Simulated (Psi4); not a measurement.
# CH6Sn (SnMeH3): HSE06/def2-SVP (core potential)

Aim: the energy change on altering one bond length of CH6Sn (SnMeH3) at HSE06/def2-SVP (core potential), from 2 runs. 

The calculation is run with Psi4 1.11.

3 further runs of the same task are left out: 3 set aside as unsound or not needed.

### 1 The structure to begin with

CH6Sn has 8 atoms, charge 0, and is taken as a singlet. SMILES: `[H][Sn]([H])([H])[CH3]`. The shape comes from GFN2-xTB, which is rough for such elements, and wasn't checked as a minimum.

Bond lengths: Sn1–C2 2.146 Å, C2–H3 1.084 Å, C2–H4 1.084 Å, C2–H5 1.084 Å, Sn1–H6 1.658 Å, Sn1–H7 1.658 Å, Sn1–H8 1.658 Å. Some angles: Sn1–C2–H3 110.5°, Sn1–C2–H4 110.5°, Sn1–C2–H5 110.5°, C2–Sn1–H6 111.7°, C2–Sn1–H7 111.6°, C2–Sn1–H8 111.7°, H3–C2–H4 108.4°, H3–C2–H5 108.5°, H4–C2–H5 108.5°, H6–Sn1–H7 107.2°.

### 2 A single-point energy at HSE06/def2-SVP (core potential)

The input, calc.py:

```python
import psi4

psi4.set_memory('1600 MB')
psi4.set_num_threads(1)
psi4.set_output_file('output.dat', False)

geom = psi4.geometry("""
0 1
Sn    -0.000920     0.003050    -0.985350
C      0.001870    -0.004250     1.160290
H     -1.011380     0.046020     1.542100
H      0.553080     0.847680     1.541410
H      0.465660    -0.908820     1.535730
H      1.538140    -0.016350    -1.601740
H     -0.754420     1.350160    -1.591220
H     -0.792040    -1.317480    -1.601220
units angstrom
symmetry c1
no_reorient
no_com
""")

psi4.set_options({
    'basis': 'def2-SVP',
    'puream': True,
    'e_convergence': 1e-09,
    'd_convergence': 1e-08,
    'scf_type': 'pk',
    'dft_radial_points': 99,
    'dft_spherical_points': 590,
})

result, w = psi4.energy('hse06', molecule=geom, return_wfn=True)
psi4.oeprop(w, 'MAYER_INDICES', 'QUADRUPOLE', 'DIPOLE')
print(f'total energy {result:.8f} hartree = {result * 27.211386:.5f} eV')
```

Run with:

```sh
$ python calc.py
```

output.dat, shortened:

```text
[...]
    !!!  WARNING: ECP capability is in beta. Please check occupations closely.  !!!
[...]
  Running in c1 symmetry.
[...]
  Nuclear repulsion =   81.073786860285239
[...]
  Multiplicity = 1
[...]
  Nalpha       = 17
  Nbeta        = 17
[...]
    Number of basis functions: 70
[...]
   @RKS iter   1:  -255.61367849401455   -1.23467e+00   1.01441e-02 ADIIS/DIIS
[...]
   @RKS iter  10:  -255.89483972229237   -6.48015e-12   1.97665e-09 DIIS
[...]
    Orbital Energies [Eh]
    ---------------------
    Doubly Occupied:
       1A    -10.215413     2A     -5.115663     3A     -3.448278
       4A     -3.448278     5A     -3.447574     6A     -1.016158
       7A     -1.016150     8A     -1.014396     9A     -1.009833
      10A     -1.009828    11A     -0.688632    12A     -0.503892
      13A     -0.403751    14A     -0.403505    15A     -0.309583
      16A     -0.309462    17A     -0.296772
[...]
  @RKS Final Energy:  -255.89483972229237
   => Energetics <=
    Nuclear Repulsion Energy =             81.0737868602852387
    One-Electron Energy =                -592.3500724925141867
    Two-Electron Energy =                 275.4626637832810161
    DFT Exchange-Correlation Energy =     -20.0812178733444000
    Empirical Dispersion Energy =           0.0000000000000000
    VV10 Nonlocal Energy =                  0.0000000000000000
    Total Energy =                       -255.8948397222923461
[...]
 Multipole Moments:
 ------------------------------------------------------------------------------------
     Multipole            Electronic (a.u.)      Nuclear  (a.u.)        Total (a.u.)
 ------------------------------------------------------------------------------------
 L = 1.  Multiply by 2.5417464519 to convert [e a0] to [Debye]
 Dipole X            :          0.0209185           -0.0188595            0.0020590
 Dipole Y            :         -0.0822440            0.0808992           -0.0013448
 Dipole Z            :         28.4627184          -28.1397228            0.3229956
 Magnitude           :                                                    0.3230050
 L = 2.  Multiply by 1.3450342976 to convert [e a0^2] to [Debye ang]
 Quadrupole XX       :        -44.0686479           18.2410612          -25.8275867
 Quadrupole XY       :          0.0035577           -0.0044954           -0.0009377
[...]
```

On the terminal:

```text
total energy -255.89483972 hartree = -6963.25326 eV
```

Run time: 36 s. Hardware: 1 thread of Intel Xeon Platinum 8375C at 2.90GHz (Ice Lake), shared host; peak memory 1.1 GiB.

### 3 The distorted shape

The input, job.inp:

```
memory 1600 mb

molecule system {
  0 1
  Sn    -0.231761     0.005960    -0.892899
  C     -0.228971    -0.001340     1.252741
  H     -1.242221     0.048930     1.634551
  H      0.322239     0.850590     1.633861
  H      0.234819    -0.905910     1.628181
  H      1.538140    -0.016350    -1.601740
  H     -0.985261     1.353070    -1.498769
  H     -1.022881    -1.314570    -1.508769
  symmetry c1
}

set {
  basis                def2-SVP
  puream               true
  e_convergence        1e-09
  d_convergence        1e-08
  scf_type             pk
  dft_radial_points    99
  dft_spherical_points 590
}

energy('hse06')
print_variables()
```

Run with:

```sh
$ psi4 -n 1 job.inp job.out
```

job.out, shortened:

```text
[...]
    !!!  WARNING: ECP capability is in beta. Please check occupations closely.  !!!
[...]
  Running in c1 symmetry.
[...]
  Nuclear repulsion =   80.050476062670754
[...]
  Multiplicity = 1
[...]
  Nalpha       = 17
  Nbeta        = 17
[...]
    Number of basis functions: 70
[...]
   @RKS iter   1:  -255.60409802840712   -1.26834e+00   1.01944e-02 ADIIS/DIIS
[...]
   @RKS iter  10:  -255.88895396021363   -4.74643e-12   7.27059e-09 DIIS
[...]
    Orbital Energies [Eh]
    ---------------------
    Doubly Occupied:
       1A    -10.219231     2A     -5.121270     3A     -3.453934
       4A     -3.453656     5A     -3.452981     6A     -1.021327
       7A     -1.019805     8A     -1.017918     9A     -1.014999
      10A     -1.014945    11A     -0.691906    12A     -0.497066
      13A     -0.406829    14A     -0.406317    15A     -0.313139
      16A     -0.302359    17A     -0.290861
[...]
  @RKS Final Energy:  -255.88895396021363
   => Energetics <=
    Nuclear Repulsion Energy =             80.0504760626707537
    One-Electron Energy =                -590.2315457163149404
    Two-Electron Energy =                 274.3406555903481490
    DFT Exchange-Correlation Energy =     -20.0485398969175783
    Empirical Dispersion Energy =           0.0000000000000000
    VV10 Nonlocal Energy =                  0.0000000000000000
    Total Energy =                       -255.8889539602135983
[...]
 Multipole Moments:
 ------------------------------------------------------------------------------------
     Multipole            Electronic (a.u.)      Nuclear  (a.u.)        Total (a.u.)
 ------------------------------------------------------------------------------------
 L = 1.  Multiply by 2.5417464519 to convert [e a0] to [Debye]
 Dipole X            :         -0.5329131            0.3503865           -0.1825266
 Dipole Y            :          0.0714637           -0.0703763            0.0010874
 Dipole Z            :        -19.9441786           20.3532100            0.4090314
 Magnitude           :                                                    0.4479105
[...]
```

It took 38 s on 1 thread of Intel Xeon Platinum 8375C at 2.90GHz (Ice Lake), shared host; peak memory 1.1 GiB.

### 4 Outcome

At HSE06/def2-SVP (core potential):

| quantity | value |
| --- | --- |
| first shape: total energy | -255.89484 Eh |
| first shape: dipole moment | 0.82 D |
| first shape: HOMO energy | -8.08 eV |
| first shape: LUMO energy | 0.41 eV |
| first shape: HOMO–LUMO gap | 8.48 eV |
| distorted shape: total energy | -255.88895 Eh |
| distorted shape: dipole moment | 1.14 D |
| distorted shape: HOMO energy | -7.91 eV |
| distorted shape: LUMO energy | 0.24 eV |
| distorted shape: HOMO–LUMO gap | 8.16 eV |
| energy change with the Sn1–H6 bond stretched from 1.658 to 1.907 Å | 0.160 eV |

**Reading.** With the Sn1–H6 bond stretched from 1.658 to 1.907 Å the energy rises by 0.16 eV (15.5 kJ/mol). The first shape isn't relaxed at this level, so the change isn't measured from a minimum.
